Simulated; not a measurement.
# Cu2As: the cost of one run

Computed with an electronic-structure code (DFT PBEsol, scalar-relativistic, plane waves, PAW, unless a step's input says otherwise).

2 further runs of the same task are left out: 2 set aside as unsound or not needed. Runs told in other sessions of the task aren't counted.

### 1 The system as given

The structure is tetragonal, space group I4/mmm (No. 139). The conventional cell has a = 4.911 Å, b = 4.911 Å, c = 17.770 Å, α = 90.00°, β = 90.00°, γ = 90.00°. Around Ba (site symmetry mmm) lie 4 As at 3.39 Å and 4 Ba at 3.47 Å. Ba (site symmetry 4mm) is surrounded by 5 As at 3.26 to 3.60 Å. Around As (site symmetry 4mm) lie 9 Ba at 3.26 to 3.60 Å.

As a file:

```xyz
6
Lattice="-2.4554 2.4554 8.8848 2.4554 -2.4554 8.8848 2.4554 2.4554 -8.8848" Properties=species:S:1:pos:R:3 pbc="T T T"
Ba    0.0000    2.4554    0.0000
Ba    2.4554    0.0000    0.0000
Ba    0.0000    0.0000    5.6031
Ba    0.0000    0.0000   12.1665
As    0.0000    0.0000    2.3423
As    0.0000    0.0000   15.4273
```

This cell was relaxed beforehand with the same method: volume 35.71 Å³/atom, gap on the mesh none (metal).

### 2 The substitution Ba → Cu

Cu2As starts from the relaxed positions of Ba2As, with all lengths scaled by 0.781, a guess from tabulated radii.

### 3 Probe: one point at the start (Cu2As)

File input.yaml:

```yaml
crystal:
  lattice:
    - [-1.9172283292, 1.9172283292, 6.9373228125]
    - [1.9172283292, -1.9172283292, 6.9373228125]
    - [1.9172283292, 1.9172283292, -6.9373228125]
  atoms:
    - { symbol: Cu, position: [0.5, 0.0, 0.5] }
    - { symbol: Cu, position: [0.0, 0.5, 0.5] }
    - { symbol: Cu, position: [0.3153197797, 0.3153197797, 0.0] }
    - { symbol: Cu, position: [0.6846802203, 0.6846802203, 0.0] }
    - { symbol: As, position: [0.1318137717, 0.1318137717, 0.0] }
    - { symbol: As, position: [0.8681862283, 0.8681862283, 0.0] }
basis:
  ecutwfc: 420
kpoints:
  mp_grid: { grid: [6, 6, 6] }
hamiltonian:
  xc: pbesol
scf:
  occupations: { method: gaussian, width: 0.1 }
output:
  forces: true
  stress: true
  eigenvalues: true
```

Launch:

```bash
dft run input.yaml --threads 1 --pin off --max-ram 2560MiB --backend cpu --events-out ev --progress --plain --runs-dir out
```

What time and memory should one allow on 1 thread of Arm Neoverse V1, shared host?

About 14 s, with a peak of 0.44 GiB.
